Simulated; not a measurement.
# GaBiSe4: what a guessed cell relaxes into, part 3 of 4

The task: take a trial cell of GaBiSe4 to zero force and stress.

DFT PBE, scalar-relativistic, plane waves, PAW. Earlier steps stand in the parts before.

### 4 Final relaxation

The end of the coarse run is made exact in the group found at a tolerance of 0.06 Å and reduced to its primitive cell.

input.yaml

```yaml
crystal:
  lattice:
    - [0.0, 4.1913711028, 4.1913711028]
    - [4.1913711028, 0.0, 4.1913711028]
    - [4.1913711028, 4.1913711028, 0.0]
  atoms:
    - { symbol: Ga, position: [0.0, 0.0, 0.0] }
    - { symbol: Bi, position: [0.25, 0.25, 0.25] }
    - { symbol: Se, position: [0.6274631205, 0.6274631205, 0.1176106386] }
    - { symbol: Se, position: [0.6274631205, 0.1176106386, 0.6274631205] }
    - { symbol: Se, position: [0.1176106386, 0.6274631205, 0.6274631205] }
    - { symbol: Se, position: [0.6274631205, 0.6274631205, 0.6274631205] }
basis:
  ecutwfc: 420
kpoints:
  mp_grid: { grid: [8, 8, 8] }
hamiltonian:
  xc: pbe
scf:
  occupations: { method: gaussian, width: 0.1 }
output:
  forces: true
  stress: true
  eigenvalues: true
  write_density: true
  write_potential: true
  elf: true
  volumetric_format: npy
relax:
  adjacent_minimum: "off"
  f_tol: 0.01
  max_steps: 80
  cell: { stress_tol: 0.05 }
```

The run is started by

```
> dft run input.yaml --threads 1 --pin off --max-ram 2560MiB --backend cpu --events-out ev --progress --plain --runs-dir out
```

The program printed:

```text
Warning: RAYON_NUM_THREADS=1 ignored (pool sized by the plan → 1); use --threads N
Engine: dft, x86_64-unknown-linux-gnu
Pseudopotentials: kind: paw
Pseudopotential: Ga, paw, valence charge 13, recommended cutoff 420 eV (normal), Ga.paw
Pseudopotential: Bi, paw, valence charge 15, recommended cutoff 420 eV (normal), Bi.paw
Pseudopotential: Se, paw, valence charge 16, recommended cutoff 420 eV (normal), Se.paw
Functional definition: PBE
  parameter kappa = 0.804
  parameter beta = 0.06672455060314922
  exchange = pbe_x(kappa = kappa, mu = beta*pi^2/3)
  correlation = pbe_c(beta = beta)
Crystal: 6 atoms, lattice volume = 147.265 Å³
Basis set: ecut = 420 eV, 2891 PW (Γ), exchange–correlation on 80×80×80 points (8 copies of the dense FFT grid, shifted against one another)
Bands: 56, of which v1, the nominal top of the filled ones, is band 46 counted from 1 (45 counted from 0)
Symmetry: 24 space group operations
Space group: F-43m (ITA 216), of the structure as read, at distance tolerance 5.3e-5 Å
k-points: 29 of 512 (time reversal used)
Non-local potential: Ga, projectors of the file, l = 0: 2, l = 1: 2, l = 2: 3, l = 3: 1
Non-local potential: Bi, projectors of the file, l = 0: 2, l = 1: 2, l = 2: 2, l = 3: 2
Non-local potential: Se, projectors of the file, l = 0: 2, l = 1: 2, l = 2: 3, l = 3: 1
PAW form: soft (Blöchl's): semilocal exchange-correlation on the pseudo side does not see the compensation charge
PAW one-centre angular grid: Ga, 590 points (default); XC on 64 Gauss nodes
PAW one-centre angular grid: Bi, 590 points (default); XC on 64 Gauss nodes
PAW one-centre angular grid: Se, 590 points (default); XC on 64 Gauss nodes
Initial density: superposition of atomic densities (neutral atoms: chi_scale 0, normalization atom), corrected by the library's trained network
Initial wavefunctions: pseudopotential atomic-orbital guess
Functional: x = pbe(κ = 0.804, μ = 0.2195149727645171), c = pbe(β = 0.06672455060314922)
SCF iter   1: F=—  HF=-38053.325334 eV  |F-HF|=—  |Δ(HF+E_count)|=         —  Δρ=2.34e-3  dr2=2.83e-2  ethr=1.77e-3  ⟨swp⟩=8.8  Hψ=6321  notcnv=0  defer=2
preconditioner: auto → Kerker (q_TF=auto, 2.523 Å⁻¹)  [metal: Δε(μ)=0.033 eV  Ē_g=11.090 eV  σ=0.100 eV  W_gap=0.18  n_scr=50 (ndim 8)  ℏωp=19.8 eV  f_vac=0.000  D(μ)=4.84/eV (n_scr^D=26)]
SCF iter   2: F=—  HF=-38053.321006 eV  |F-HF|=—  |Δ(HF+E_count)|=   4.33e-3  Δρ=1.52e-3  dr2=1.22e-2  ethr=3.07e-5  ⟨swp⟩=1.0  Hψ=1885  notcnv=0  defer=2
SCF iter   3: F=—  HF=-38053.319166 eV  |F-HF|=—  |Δ(HF+E_count)|=   1.84e-3  Δρ=6.22e-4  dr2=1.31e-3  ethr=1.33e-5  ⟨swp⟩=3.0  Hψ=2889  notcnv=0  defer=2
SCF iter   4: F=—  HF=-38053.318622 eV  |F-HF|=—  |Δ(HF+E_count)|=   5.44e-4  Δρ=3.38e-4  dr2=3.09e-4  ethr=1.42e-6  ⟨swp⟩=2.0  Hψ=2896  notcnv=0  defer=2
SCF iter   5: F=—  HF=-38053.318606 eV  |F-HF|=—  |Δ(HF+E_count)|=   1.58e-5  Δρ=1.62e-4  dr2=5.82e-5  ethr=3.36e-7  ⟨swp⟩=2.1  Hψ=2396  notcnv=0  defer=2
SCF iter   6: F=—  HF=-38053.318562 eV  |F-HF|=—  |Δ(HF+E_count)|=   4.34e-5  Δρ=5.39e-5  dr2=6.70e-6  ethr=6.33e-8  ⟨swp⟩=2.1  Hψ=2904  notcnv=0  defer=2
SCF iter   7: F=—  HF=-38053.318561 eV  |F-HF|=—  |Δ(HF+E_count)|=   1.51e-6  Δρ=2.22e-5  dr2=1.59e-6  ethr=7.29e-9  ⟨swp⟩=2.0  Hψ=2301  notcnv=0  defer=2
SCF iter   8: F=—  HF=-38053.318561 eV  |F-HF|=—  |Δ(HF+E_count)|=   8.85e-8  Δρ=8.13e-6  dr2=1.75e-7  ethr=1.73e-9  ⟨swp⟩=2.0  Hψ=2166  notcnv=0  defer=2
SCF iter   9: F=-38053.318561 eV  HF=-38053.318561 eV  |F-HF|=5.97e-9  |Δ(HF+E_count)|=   2.79e-8  Δρ=2.40e-6  dr2=9.90e-9  ethr=1.09e-10  ⟨swp⟩=14.1  Hψ=11624  notcnv=0
SCF 1 converged in 9 iterations: F = -38053.318561 eV  dr2 = 9.90e-9
relax step   1: F+E_penalty+E_count = -38053.31856072 eV  Δ(F+E_penalty+E_count) = +0.000e0 eV  max|allowed force component| = 1.023e-1 eV/Å  Δτ_max = 0.0000 Å  P = -1.145 GPa  Ω = 147.265 Å³  (9 SCF iters, dr2 threshold 1.00e-7 eV, accepted)
Crystal: 6 atoms, lattice volume = 143.054 Å³
Basis set: ecut = 420 eV, 2741 PW (Γ), exchange–correlation on 80×80×80 points (8 copies of the dense FFT grid, shifted against one another)
Initial density: handed on by an earlier stage of this run
Initial wavefunctions: those handed on with the density
iter 1 solved again at ethr=1.40e-5 eV; its pass at ethr=3.10e-3 eV (dr2=1.28e-2 eV) is discarded
SCF iter   1: F=—  HF=-38053.343858 eV  |F-HF|=—  |Δ(HF+E_count)|=         —  Δρ=1.54e-3  dr2=1.27e-2  ethr=1.40e-5  ⟨swp⟩=1.3  Hψ=7094  notcnv=0
preconditioner: auto → Kerker (q_TF=auto, 2.535 Å⁻¹)  [metal: Δε(μ)=0.011 eV  Ē_g=11.228 eV  σ=0.100 eV  W_gap=0.06  n_scr=50 (ndim 8)  ℏωp=20.1 eV  f_vac=0.000  D(μ)=5.26/eV (n_scr^D=50)]
SCF iter   2: F=—  HF=-38053.341969 eV  |F-HF|=—  |Δ(HF+E_count)|=   1.89e-3  Δρ=7.49e-4  dr2=3.19e-3  ethr=1.38e-5  ⟨swp⟩=1.0  Hψ=1624  notcnv=0
SCF iter   3: F=—  HF=-38053.341303 eV  |F-HF|=—  |Δ(HF+E_count)|=   6.66e-4  Δρ=3.17e-4  dr2=4.23e-4  ethr=3.47e-6  ⟨swp⟩=2.4  Hψ=2326  notcnv=0
SCF iter   4: F=—  HF=-38053.341184 eV  |F-HF|=—  |Δ(HF+E_count)|=   1.19e-4  Δρ=1.58e-4  dr2=7.58e-5  ethr=4.60e-7  ⟨swp⟩=2.0  Hψ=2225  notcnv=0
SCF iter   5: F=—  HF=-38053.341160 eV  |F-HF|=—  |Δ(HF+E_count)|=   2.42e-5  Δρ=5.05e-5  dr2=7.56e-6  ethr=8.24e-8  ⟨swp⟩=2.0  Hψ=2200  notcnv=0
SCF iter   6: F=—  HF=-38053.341158 eV  |F-HF|=—  |Δ(HF+E_count)|=   2.04e-6  Δρ=2.49e-5  dr2=8.98e-7  ethr=8.22e-9  ⟨swp⟩=2.0  Hψ=2229  notcnv=0
SCF iter   7: F=-38053.341158 eV  HF=-38053.341158 eV  |F-HF|=2.38e-8  |Δ(HF+E_count)|=   2.07e-7  Δρ=8.42e-6  dr2=8.93e-8  ethr=6.52e-10  ⟨swp⟩=11.3  Hψ=14420  notcnv=0
SCF 2 converged in 7 iterations: F = -38053.341158 eV  dr2 = 8.93e-8
  Residual-converged pass: ⟨swp⟩=1.0  Hψ=1741  notcnv=0  max |occ|·‖R‖ = 7.1e-9 eV (tolerance 1.0e-8 eV)  dr2=8.93e-8  dr2_onsite=3.28e-8  max |Δocc| = 6.2e-13
relax step   2: F+E_penalty+E_count = -38053.34115785 eV  Δ(F+E_penalty+E_count) = -2.260e-2 eV  max|allowed force component| = 8.290e-3 eV/Å  Δτ_max = 0.0232 Å  P = +0.202 GPa  Ω = 143.054 Å³  energy of the carried Pulay correction = +4.866e-4 eV  (7 SCF iters, dr2 threshold 6.00e-7 eV, accepted)
Crystal: 6 atoms, lattice volume = 143.636 Å³
iter 1 solved again at ethr=3.54e-7 eV; its pass at ethr=3.10e-3 eV (dr2=3.26e-4 eV) is discarded
SCF iter   1: F=—  HF=-38053.341566 eV  |F-HF|=—  |Δ(HF+E_count)|=         —  Δρ=2.17e-4  dr2=2.91e-4  ethr=3.54e-7  ⟨swp⟩=2.0  Hψ=6923  notcnv=0
preconditioner: auto → Kerker (q_TF=auto, 2.533 Å⁻¹)  [metal: Δε(μ)=0.011 eV  Ē_g=11.199 eV  σ=0.100 eV  W_gap=0.06  n_scr=50 (ndim 8)  ℏωp=20.1 eV  f_vac=0.000  D(μ)=5.16/eV (n_scr^D=50)]
SCF iter   2: F=—  HF=-38053.341523 eV  |F-HF|=—  |Δ(HF+E_count)|=   4.30e-5  Δρ=9.81e-5  dr2=6.38e-5  ethr=3.16e-7  ⟨swp⟩=1.0  Hψ=1624  notcnv=0
SCF iter   3: F=—  HF=-38053.341496 eV  |F-HF|=—  |Δ(HF+E_count)|=   2.70e-5  Δρ=4.49e-5  dr2=8.15e-6  ethr=6.94e-8  ⟨swp⟩=2.1  Hψ=2830  notcnv=0
SCF iter   4: F=—  HF=-38053.341494 eV  |F-HF|=—  |Δ(HF+E_count)|=   1.98e-6  Δρ=2.25e-5  dr2=1.43e-6  ethr=8.86e-9  ⟨swp⟩=2.0  Hψ=2166  notcnv=0
SCF iter   5: F=—  HF=-38053.341494 eV  |F-HF|=—  |Δ(HF+E_count)|=   4.48e-7  Δρ=7.10e-6  dr2=1.64e-7  ethr=1.56e-9  ⟨swp⟩=2.0  Hψ=2165  notcnv=0
SCF iter   6: F=-38053.341494 eV  HF=-38053.341494 eV  |F-HF|=1.42e-8  |Δ(HF+E_count)|=   4.90e-8  Δρ=3.79e-6  dr2=2.24e-8  ethr=1.11e-10  ⟨swp⟩=9.1  Hψ=10651  notcnv=0
SCF 3 converged in 6 iterations: F = -38053.341494 eV  dr2 = 2.24e-8
relax step   3: F+E_penalty+E_count = -38053.34149371 eV  Δ(F+E_penalty+E_count) = -3.359e-4 eV  max|allowed force component| = 7.165e-4 eV/Å  Δτ_max = 0.0016 Å  P = -0.005 GPa  Ω = 143.636 Å³  energy of the carried Pulay correction = +4.185e-4 eV  (6 SCF iters, dr2 threshold 1.02e-7 eV, accepted)
Initial wavefunctions: pseudopotential atomic-orbital guess (no wavefunctions were taken with the density)
iter 1 solved again at ethr=6.82e-8 eV; its pass at ethr=3.10e-3 eV (dr2=6.27e-5 eV) is discarded
SCF iter   1: F=—  HF=-38053.341078 eV  |F-HF|=—  |Δ(HF+E_count)|=         —  Δρ=2.07e-5  dr2=1.50e-7  ethr=6.82e-8  ⟨swp⟩=3.1  Hψ=10582  notcnv=0
preconditioner: auto → Kerker (q_TF=auto, 2.533 Å⁻¹)  [metal: Δε(μ)=0.010 eV  Ē_g=11.201 eV  σ=0.100 eV  W_gap=0.05  n_scr=50 (ndim 8)  ℏωp=20.1 eV  f_vac=0.000  D(μ)=5.18/eV (n_scr^D=50)]
SCF iter   2: F=—  HF=-38053.341062 eV  |F-HF|=—  |Δ(HF+E_count)|=   1.63e-5  Δρ=1.57e-5  dr2=1.49e-7  ethr=1.63e-10  ⟨swp⟩=2.2  Hψ=2979  notcnv=0
SCF iter   3: F=—  HF=-38053.341062 eV  |F-HF|=—  |Δ(HF+E_count)|=   3.46e-8  Δρ=5.67e-6  dr2=2.35e-8  ethr=1.62e-10  ⟨swp⟩=2.0  Hψ=2118  notcnv=0
SCF iter   4: F=—  HF=-38053.341062 eV  |F-HF|=—  |Δ(HF+E_count)|=   6.08e-9  Δρ=1.25e-6  dr2=4.50e-9  ethr=2.55e-11  ⟨swp⟩=2.0  Hψ=2185  notcnv=0
SCF iter   5: F=—  HF=-38053.341062 eV  |F-HF|=—  |Δ(HF+E_count)|=  9.75e-10  Δρ=5.60e-7  dr2=1.21e-9  ethr=4.89e-12  ⟨swp⟩=2.1  Hψ=2271  notcnv=0
SCF iter   6: F=—  HF=-38053.341062 eV  |F-HF|=—  |Δ(HF+E_count)|=  1.31e-10  Δρ=1.75e-7  dr2=1.55e-10  ethr=1.32e-12  ⟨swp⟩=2.3  Hψ=2877  notcnv=0
SCF iter   7: F=-38053.341062 eV  HF=-38053.341062 eV  |F-HF|=7.28e-12  |Δ(HF+E_count)|=  4.37e-11  Δρ=6.92e-8  dr2=8.59e-12  ethr=1.00e-12  ⟨swp⟩=6.5  Hψ=8386  notcnv=0
SCF 4 converged in 7 iterations: F = -38053.341062 eV  dr2 = 8.59e-12
relax step   4: F+E_penalty+E_count = -38053.34106215 eV  Δ(F+E_penalty+E_count) = +4.316e-4 eV  max|allowed force component| = 7.234e-4 eV/Å  Δτ_max = 0.0000 Å  P = -0.004 GPa  Ω = 143.636 Å³  stress off target by 4.04e-3 GPa  SCF on the basis re-selected at this cell (its energy is not comparable with the rows above)  (7 SCF iters)
basis re-selected at this cell: Δ(F+E_penalty+E_count) = +4.316e-4 eV, ΔP = +0.001 GPa vs the last step (what re-selecting the basis moved, of the pressure what is left beyond the Pulay correction that the steps carried, after the strain that the cell walked since its last selection, with what the two solves' SCF thresholds leave and, on support functions, any second-order correction that the steps lacked; it is no measure of the basis error at this ecutwfc). This SCF's stress stands 4.04e-3 GPa from its target on what of the cell is left free (relax.cell.stress_tol is 5.00e-2 GPa) and its largest allowed force component is 7.23e-4 eV/Å (relax.f_tol is 1.00e-2 eV/Å): within both
SCF converged after 7 iterations
Free energy (F): -38053.341062 eV
Harris-Foulkes:  -38053.341062 eV  (|F-HF|=7.28e-12)
Internal energy: -38053.315160 eV  (E = F + TS)
E sigma→0 (E₀):  -38053.328111 eV
Entropy (-TS):   -0.025902 eV (-4.317 meV/atom)
Fermi energy:    10.028421 eV
--- Per-component energies (eV) ---
  E_band       = -1595.591157
  E_kinetic    = 880.504908
  E_local      = -12468.557148  (includes V_loc(G=0)·N_el)
  E_nonlocal   = -1396.221641
  E_hartree    = 5898.183433
  E_xc         = -634.323236
  E_vxc        = -590.397573  (∫ρ·V_xc dr)
  E_paw        = -20293.540493  (= ΣΔE_a)
  E_vpaw       = 182.716450  (= ΣTr[D̂ρ^β])
  E_aug_tail   = -0.002952  (compensation charges beyond the density's cutoff)
  E_ewald      = -10039.358032
  E_smearing   = -0.025902  (= −TS)
  E_closure    = 0.000000  (closes the sum)
  Σ components = -38053.341062   (vs F -38053.341062, Δ=0.00e0)
--- Forces (eV/Å), atoms counted from 1 ---
  atom   1  Ga    -0.00000000     0.00000000    -0.00000000
  atom   2  Bi     0.00000000    -0.00000000     0.00000000
  atom   3  Se     0.00072342     0.00072342    -0.00072342
  atom   4  Se     0.00072342    -0.00072342     0.00072342
  atom   5  Se    -0.00072342     0.00072342     0.00072342
  atom   6  Se    -0.00072342    -0.00072342    -0.00072342
  max |Σ_I F_I| component: 7.09e-17 eV/Å
--- Stress (GPa, compression-positive) ---
       -0.004038       0.000000       0.000000
        0.000000      -0.004038      -0.000000
        0.000000      -0.000000      -0.004038
  P = ⅓ Tr σ = -0.0040 GPa (-0.040 kbar)
--- Band table (eV; the first three rows and the last of 29) ---
  k-point 0: bands = ["-38.4386", "-38.4262", "-38.4262", "-38.4262", "-38.4060", "-38.4060", "-38.4034", "-38.4034", "-38.4034", "-38.3910", "-38.3910", "-38.3910", "-38.3197", "-38.3197", "-38.3197", "-38.3183", "-38.3183", "-38.3155", "-38.3155", "-38.3155", "-13.4385", "-13.4385", "-13.4385", "-13.4340", "-13.4340", "-5.5149", "-4.9505", "-4.9505", "-4.9505", "-4.9458", "-4.9458", "-2.1774", "-2.1774", "-2.1774", "-0.5589", "2.7922", "4.6580", "4.6580", "4.6580", "5.5024", "6.3318", "6.3318", "8.6907", "8.6907", "8.6907", "10.9359", "10.9359", "10.9359", "11.6779", "11.6779", "11.6779", "14.8417", "14.8417", "14.8417", "16.5120", "17.1816"]
  k-point 1: bands = ["-38.4382", "-38.4264", "-38.4261", "-38.4261", "-38.4058", "-38.4058", "-38.4035", "-38.4032", "-38.4032", "-38.3915", "-38.3915", "-38.3910", "-38.3197", "-38.3196", "-38.3196", "-38.3183", "-38.3183", "-38.3157", "-38.3157", "-38.3155", "-13.4385", "-13.4384", "-13.4384", "-13.4340", "-13.4340", "-5.4469", "-4.9504", "-4.9503", "-4.9503", "-4.9460", "-4.9460", "-2.3684", "-2.1866", "-2.1866", "-0.5953", "3.0001", "4.6843", "4.7399", "4.7399", "5.5570", "6.2332", "6.2332", "8.9921", "8.9921", "9.0714", "10.5926", "10.5926", "10.9447", "11.1460", "11.6423", "11.6423", "14.1516", "14.7064", "14.7064", "16.8318", "17.4932"]
  k-point 2: bands = ["-38.4372", "-38.4271", "-38.4259", "-38.4259", "-38.4054", "-38.4054", "-38.4039", "-38.4024", "-38.4024", "-38.3928", "-38.3928", "-38.3910", "-38.3197", "-38.3193", "-38.3193", "-38.3183", "-38.3183", "-38.3160", "-38.3160", "-38.3155", "-13.4385", "-13.4383", "-13.4383", "-13.4341", "-13.4341", "-5.2545", "-4.9500", "-4.9500", "-4.9488", "-4.9464", "-4.9464", "-2.8292", "-2.2085", "-2.2085", "-0.6668", "3.4287", "4.6049", "4.8896", "4.8896", "6.1281", "6.2005", "6.2005", "9.3777", "9.4402", "9.4402", "9.9316", "9.9316", "10.6391", "10.9662", "11.7228", "11.7228", "12.8565", "14.3586", "14.3586", "17.1459", "17.8941"]
  k-point 28: bands = ["-38.4324", "-38.4315", "-38.4252", "-38.4252", "-38.4051", "-38.4050", "-38.4016", "-38.4014", "-38.3982", "-38.3973", "-38.3944", "-38.3944", "-38.3193", "-38.3192", "-38.3183", "-38.3182", "-38.3176", "-38.3173", "-38.3164", "-38.3164", "-13.4386", "-13.4380", "-13.4377", "-13.4345", "-13.4339", "-4.9592", "-4.9576", "-4.9502", "-4.9476", "-4.9469", "-4.1916", "-4.0942", "-2.5292", "-2.3732", "-0.7991", "3.6508", "4.9487", "5.1396", "6.8199", "7.1134", "7.1815", "7.2937", "7.3125", "7.9143", "9.2364", "9.4600", "10.3465", "10.7240", "10.7473", "10.8798", "11.4116", "12.8873", "13.1164", "13.6558", "17.2407", "17.2749"]
--- Relaxed structure (3 steps of the walk, 3 accepted, 1 SCFs on fresh bases) ---
  F+E_penalty+E_count = -38053.34106215 eV   max|allowed force component| = 7.234e-4 eV/Å   (the final SCF, on the basis selected at the relaxed cell)
  cell:  # Å, volume = 143.6363 Å³
    - [-8.152595252632941e-34, 4.156662702469026, 4.156662702469026]
    - [4.156662702469026, -8.152595252632945e-34, 4.156662702469026]
    - [4.156662702469026, 4.156662702469026, -4.483927388948119e-33]
  atoms:
    - { symbol: Ga, position: [-1.0562555540489996e-19, -2.3711861882418887e-20, 4.095684353006633e-20] }
    - { symbol: Bi, position: [0.25, 0.25, 0.25] }
    - { symbol: Se, position: [0.6257577010475819, 0.6257577010475819, 0.12272689685725469] }
    - { symbol: Se, position: [0.6257577010475819, 0.12272689685725469, 0.6257577010475819] }
    - { symbol: Se, position: [0.12272689685725469, 0.6257577010475819, 0.6257577010475819] }
    - { symbol: Se, position: [0.6257577010475819, 0.6257577010475819, 0.6257577010475819] }
```

Run time: 2.7 min. Hardware: 1 thread of AMD EPYC (Zen 3), shared host; peak memory 0.55 GiB.

The steps of the relaxation:

```csv
step,E - E(step 1) (eV/cell),largest force component (eV/Å),pressure (GPa),volume (Å³)
1,0.0000,0.1023,-1.15,147.26
2,-0.0226,0.0083,0.20,143.05
3,-0.0229,0.0007,-0.01,143.64
4,-0.0225,0.0007,0.00,143.64
```

Step 1 is the start. Step 4 repeats the geometry before it on a plane-wave basis chosen anew for that cell, so its energy need not be comparable with the rows above.

Lengths and angles in the start's conventional setting:

|  | before | after | change |
| --- | --- | --- | --- |
| a (Å) | 8.383 | 8.313 | -0.8 % |
| b (Å) | 8.383 | 8.313 | -0.8 % |
| c (Å) | 8.383 | 8.313 | -0.8 % |
| volume (Å³/atom) | 24.54 | 23.94 | -2.5 % |
| shortest distance (Å) | 2.905 | 2.921 | +0.6 % |
| space group (0.01 Å) | F-43m | F-43m | same |

Forces and stress were held to the start's 24 operations: a distortion of lower symmetry was not tested.

The maps below are laid out on this run's own conventional cell (a, b, c = 8.313, 8.313, 8.313 Å).

Density in a lattice plane of the grid's cell (edges 8.31 and 8.31 Å, at 0.126 of the third edge), which holds Se.

Values in e/Å³, 12 rows by 12 columns:
```
0.14 0.10 0.08 0.09 0.10 0.11 0.38 6.49 6.51 0.40 0.08 0.10
0.07 0.08 0.16 0.28 0.17 0.10 0.39 6.49 6.40 0.41 0.10 0.08
0.14 0.09 0.28 0.62 0.28 0.09 0.14 0.40 0.41 0.25 0.41 0.40
0.39 0.10 0.17 0.28 0.16 0.08 0.07 0.08 0.10 0.41 6.40 6.51
0.38 0.11 0.10 0.09 0.08 0.10 0.14 0.10 0.08 0.40 6.49 6.49
0.22 0.38 0.39 0.14 0.07 0.14 0.27 0.14 0.07 0.14 0.39 0.38
0.38 6.49 6.51 0.40 0.08 0.10 0.14 0.10 0.08 0.09 0.10 0.11
0.39 6.49 6.40 0.41 0.10 0.08 0.07 0.08 0.16 0.28 0.17 0.10
0.14 0.40 0.41 0.25 0.41 0.40 0.14 0.09 0.28 0.62 0.28 0.09
0.07 0.08 0.10 0.41 6.40 6.51 0.39 0.10 0.17 0.28 0.16 0.08
0.14 0.10 0.08 0.40 6.49 6.49 0.38 0.11 0.10 0.09 0.08 0.10
0.27 0.14 0.07 0.14 0.39 0.38 0.22 0.38 0.39 0.14 0.07 0.14
```
Columns run along the first of these edges and rows up along the second, over one cell in 12 and 12 even steps from the bottom left corner. Atoms in the plane (fractional): Se at (0.37, 0.13), Se at (0.87, 0.63), Se at (0.13, 0.37), Se at (0.63, 0.87).

ELF in the same plane.

Ten even steps from ' ' (0.08) to '@' (0.79):
```
------..      ..::::..::++%%@@@@@@@@##::    ::::
::::::..........      --%%@@++::**@@%%==      ..
    ....--------..    ==@@@@**::++@@%%--        
    ..::========--..  ::%%@@@@%%@@%%++::::--::..
==....::==========::....==##%%%%##++--++##%%%%##
%%::  ..--========::..    ..::--::::++%%@@%%@@@@
%%==    ..--------....            --%%@@++::**@@
%%--      ..........::::::..      ==%%@@**::++@@
++::..::::..      ..------::::    ::##@@@@@@@@%%
::==##%%%%##==    ..----------..    ==##%%%%##==
++%%@@@@@@@@##::    ::::------..      ..::::..::
%%@@++::**@@%%==      ..::::::..........      --
@@@@**::++@@%%--            ....--------..    ==
%%@@@@%%@@%%++::::--::..    ..::========--..  ::
==##%%%%##++--++##%%%%##==....::==========::....
  ..::--::::++%%@@%%@@@@%%::  ..--========::..  
          --%%@@++::**@@%%==    ..--------....  
::..      ==%%@@**::++@@%%--      ..........::::
--::::    ::##@@@@@@@@%%++::..::::..      ..----
------..    ==##%%%%##==::==##%%%%##==    ..----
```
Columns run along the first of these edges and rows up along the second, over one cell in 24 and 20 even steps from the bottom left corner. Atoms in the plane (fractional): Se at (0.37, 0.13), Se at (0.87, 0.63), Se at (0.13, 0.37), Se at (0.63, 0.87).

Both are smooth fields of the valence electrons: close to the nuclei they are not physical.

The highest ELF values outside the cores: 0.81 beside Se, off the lines to its neighbours, 0.8 Å from Se.

(Part 3 of 4 ends here.)
